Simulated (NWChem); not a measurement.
System: acetate (C2H3O2 anion); SMILES [O-]C(C)=O

Program: NWChem. Sets without diffuse functions describe the anion's extra electron poorly. All runs use the structure optimised with B3LYP/def2-SVPD. Total energies compare along this basis series because the functional is fixed.

```json
[
 {"level": "PBE0/def2-SVP", "basis functions": "71", "energy (Ha)": "-228.0808", "highest occupied level (eV)": "-0.20", "orbital gap (eV)": "7.08"},
 {"level": "PBE0/def2-SVPD", "basis functions": "110", "energy (Ha)": "-228.1206", "highest occupied level (eV)": "___", "orbital gap (eV)": "___"},
 {"level": "PBE0/def2-TZVP", "basis functions": "142", "energy (Ha)": "-228.3599", "highest occupied level (eV)": "-0.91", "orbital gap (eV)": "6.76"},
 {"level": "PBE0/def2-TZVPP", "basis functions": "166", "energy (Ha)": "-228.3610", "highest occupied level (eV)": "-0.92", "orbital gap (eV)": "6.79"}
]
```

### Question
Complete the blanks.

### Answer

- PBE0/def2-SVPD, highest occupied level (eV): -1.24
- PBE0/def2-SVPD, orbital gap (eV): 6.10
